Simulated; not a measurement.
# RbAu3: a trial structure relaxed, part 2 of 2

Where does RbAu3 go from the start given, BiF3 (D0_3) type (Fm-3m, No. 225)?

DFT PBE, scalar-relativistic, plane waves, PAW.

**4. Variant: occupations.method methfessel_paxton, occupations.width 0.025, chi_scale 0.1**

Input file input.yaml:

```yaml
crystal:
  lattice:
    - [0.0, 3.6417796898, 3.6417796898]
    - [3.6417796898, 0.0, 3.6417796898]
    - [3.6417796898, 3.6417796898, 0.0]
  atoms:
    - { symbol: Rb, position: [0.0, 0.0, 0.0] }
    - { symbol: Au, position: [0.5, 0.5, 0.5] }
    - { symbol: Au, position: [0.25, 0.25, 0.25] }
    - { symbol: Au, position: [0.75, 0.75, 0.75] }
basis:
  ecutwfc: 420
kpoints:
  mp_grid: { grid: [10, 10, 10] }
hamiltonian:
  xc: pbe
scf:
  occupations: { method: methfessel_paxton, width: 0.025 }
  initial_density: { chi_scale: 0.1 }
output:
  forces: true
  eigenvalues: true
  stress: true
```

Launch:

```console
dft run input.yaml --threads 1 --pin off --max-ram 2560MiB --backend cpu --events-out ev --progress --plain --runs-dir out
```

Standard output, cut to the lines that bear on the results:

```text
Warning: RAYON_NUM_THREADS=1 ignored (pool sized by the plan → 1); use --threads N
[...]
Pseudopotentials: kind: paw
Pseudopotential: Rb, paw, valence charge 9, recommended cutoff 420 eV (normal), Rb.paw
Pseudopotential: Au, paw, valence charge 19, recommended cutoff 420 eV (normal), Au.paw
Functional definition: PBE
[...]
Crystal: 4 atoms, lattice volume = 96.599 Å³
Basis set: ecut = 420 eV, 1917 PW (Γ), exchange–correlation on 72×72×72 points (8 copies of the dense FFT grid, shifted against one another)
Bands: 40, of which v1, the nominal top of the filled ones, is band 33 counted from 1 (32 counted from 0)
Symmetry: 48 space group operations
Space group: Fm-3m (ITA 225), of the structure as read, at distance tolerance 4.6e-5 Å
k-points: 47 of 1000
[...]
SCF iter   1: F=—  HF=-42718.327025 eV  |F-HF|=—  |Δ(HF+E_count)|=         —  Δρ=9.41e-2  dr2=1.51e1  ethr=3.10e-3  ⟨swp⟩=6.7  Hψ=7841  notcnv=0
[...]
SCF converged after 9 iterations
Stability not checked: this state was not tested for a lower state beside it, because cold or Methfessel-Paxton smearing, or corrected tetrahedra, fill the levels in a way that the test cannot read (fill_not_monotonic; see scf.lower_state_search)
Free energy (F): -42714.221706 eV
[...]
E sigma→0 (E₀):  -42714.221664 eV
Entropy (-TS):   -0.000167 eV (-0.042 meV/atom)
Fermi energy:    11.998506 eV
[...]
--- Forces (eV/Å), atoms counted from 1 ---
  atom   1  Rb    -0.00000000    -0.00000000    -0.00000000
  atom   2  Au     0.00000000    -0.00000000    -0.00000000
  atom   3  Au     0.00000000     0.00000000    -0.00000000
  atom   4  Au     0.00000000    -0.00000000     0.00000000
[...]
--- Stress (GPa, compression-positive) ---
       -0.001136       0.000000       0.000000
        0.000000      -0.001136       0.000000
        0.000000       0.000000      -0.001136
  P = ⅓ Tr σ = -0.0011 GPa (-0.011 kbar)
--- Band table (eV; the first three rows and the last of 47) ---
[...]
```

Run time: 5 s. Hardware: 1 thread of Intel Xeon 6975P-C (Granite Rapids), shared host; peak memory 0.46 GiB.

```
    run     ending        energy change  pressure (GPa)  gap (eV)  force (eV/Å)  cycles  time
 step 3  converged                    0             0.0      0.00          0.00       -  31 s
variant  converged  +0.1 meV/atom (σ→0)             0.0      0.00          0.00       9   5 s
```

Changing the smearing and start leaves the energy as it was (+0.1 meV/atom).

**5. Relaxing again on a mesh for the new cell (candidate A)**

Input file input.yaml:

```yaml
crystal:
  lattice:
    - [0.0, 3.6417796898, 3.6417796898]
    - [3.6417796898, 0.0, 3.6417796898]
    - [3.6417796898, 3.6417796898, 0.0]
  atoms:
    - { symbol: Rb, position: [0.0, 0.0, 0.0] }
    - { symbol: Au, position: [0.5, 0.5, 0.5] }
    - { symbol: Au, position: [0.25, 0.25, 0.25] }
    - { symbol: Au, position: [0.75, 0.75, 0.75] }
basis:
  ecutwfc: 420
kpoints:
  mp_grid: { grid: [12, 12, 12] }
hamiltonian:
  xc: pbe
scf:
  occupations: { method: gaussian, width: 0.1 }
output:
  forces: true
  stress: true
  eigenvalues: true
relax:
  adjacent_minimum: "off"
  f_tol: 0.01
  max_steps: 80
  cell: { stress_tol: 0.05 }
```

Launch:

```console
dft run input.yaml --threads 1 --pin off --max-ram 2560MiB --backend cpu --events-out ev --progress --plain --runs-dir out
```

Standard output, cut to the lines that bear on the results:

```text
Warning: RAYON_NUM_THREADS=1 ignored (pool sized by the plan → 1); use --threads N
[...]
[... 4 set-up lines as earlier in the session ...]
[...]
Crystal: 4 atoms, lattice volume = 96.599 Å³
Basis set: ecut = 420 eV, 1917 PW (Γ), exchange–correlation on 72×72×72 points (8 copies of the dense FFT grid, shifted against one another)
Bands: 40, of which v1, the nominal top of the filled ones, is band 33 counted from 1 (32 counted from 0)
[... 2 set-up lines as earlier in the session ...]
k-points: 72 of 1728
[...]
SCF iter   1: F=—  HF=-42714.218663 eV  |F-HF|=—  |Δ(HF+E_count)|=         —  Δρ=2.49e-3  dr2=8.02e-3  ethr=1.77e-3  ⟨swp⟩=6.6  Hψ=11618  notcnv=0  defer=18
[...]
  atom   2  Au     0.00000000    -0.00000000     0.00000000
  atom   3  Au     0.00000000    -0.00000000     0.00000000
  atom   4  Au     0.00000000    -0.00000000     0.00000000
[...]
--- Stress (GPa, compression-positive) ---
        0.035426       0.000000       0.000000
        0.000000       0.035426       0.000000
       -0.000000       0.000000       0.035426
  P = ⅓ Tr σ = 0.0354 GPa (0.354 kbar)
--- Band table (eV; the first three rows and the last of 72) ---
[...]
--- Relaxed structure (1 steps of the walk, 1 accepted, 1 SCFs on fresh bases) ---
  F+E_penalty+E_count = -42714.21815350 eV   max|allowed force component| = 3.469e-18 eV/Å   (the final SCF, on the basis selected at the relaxed cell)
  cell:  # Å, volume = 96.5986 Å³
    - [0.0, 3.6417796898, 3.6417796898]
    - [3.6417796898, 0.0, 3.6417796898]
    - [3.6417796898, 3.6417796898, 0.0]
  atoms:
    - { symbol: Rb, position: [0.0, 0.0, 0.0] }
    - { symbol: Au, position: [0.5, 0.5, 0.5] }
    - { symbol: Au, position: [0.25, 0.25, 0.25] }
    - { symbol: Au, position: [0.7500000000000001, 0.7500000000000001, 0.7500000000000001] }
```

Run time: 14 s. Hardware: 1 thread of Intel Xeon 6975P-C (Granite Rapids), shared host; peak memory 0.54 GiB.

The steps of the relaxation:

```
step  energy from step 1 (eV/cell)  largest force component (eV/Å)  pressure (GPa)  volume (Å³)
   1                        0.0000                          0.0000            0.04        96.60
   2                        0.0000                          0.0000            0.04        96.60
```

Step 1 is the start. Step 2 repeats the geometry before it on a plane-wave basis chosen anew for that cell, so its energy need not be comparable with the rows above.

Lengths and angles in the start's conventional setting:

|  | before | after | change |
| --- | --- | --- | --- |
| a (Å) | 7.284 | 7.284 | 0.0 % |
| b (Å) | 7.284 | 7.284 | 0.0 % |
| c (Å) | 7.284 | 7.284 | 0.0 % |
| volume (Å³/atom) | 24.15 | 24.15 | 0.0 % |
| shortest distance (Å) | 3.154 | 3.154 | 0.0 % |
| space group (0.01 Å) | Fm-3m | Fm-3m | same |

Forces and stress were held to the start's 48 operations: a distortion of lower symmetry was not tested.

**6. What came out**

The summary covers parts 1 to 2.

Formation energies count from the elements, computed with the same settings in runs not shown here.

Rows marked E are candidates relaxed earlier by the same steps.

```
candidate                               start  space group at the end  atoms  volume (Å³/atom)  energy above the lowest (meV/atom)  gap on the mesh (eV)  formation energy (eV/atom)
       E1  Cu3Au (L1_2) type (Pm-3m, No. 221)                   Pm-3m      4             23.40                                 0.0                  0.00                      +0.264
        A   BiF3 (D0_3) type (Fm-3m, No. 225)                   Fm-3m      4             24.15                                14.8                  0.00                      +0.279
       E2          ReO3 type (Pm-3m, No. 221)                   Pm-3m      4             72.20                              1118.6                  0.00                      +1.383
```

In words: E1 (Pm-3m) is lowest, 15 meV/atom under A. The ranking holds among these candidates alone. The lowest formation energy here, +0.26 eV/atom, is positive, so the elements lie lower than the structures tried; another structure of the compound can lie lower. Spin-orbit coupling is left out for Au.
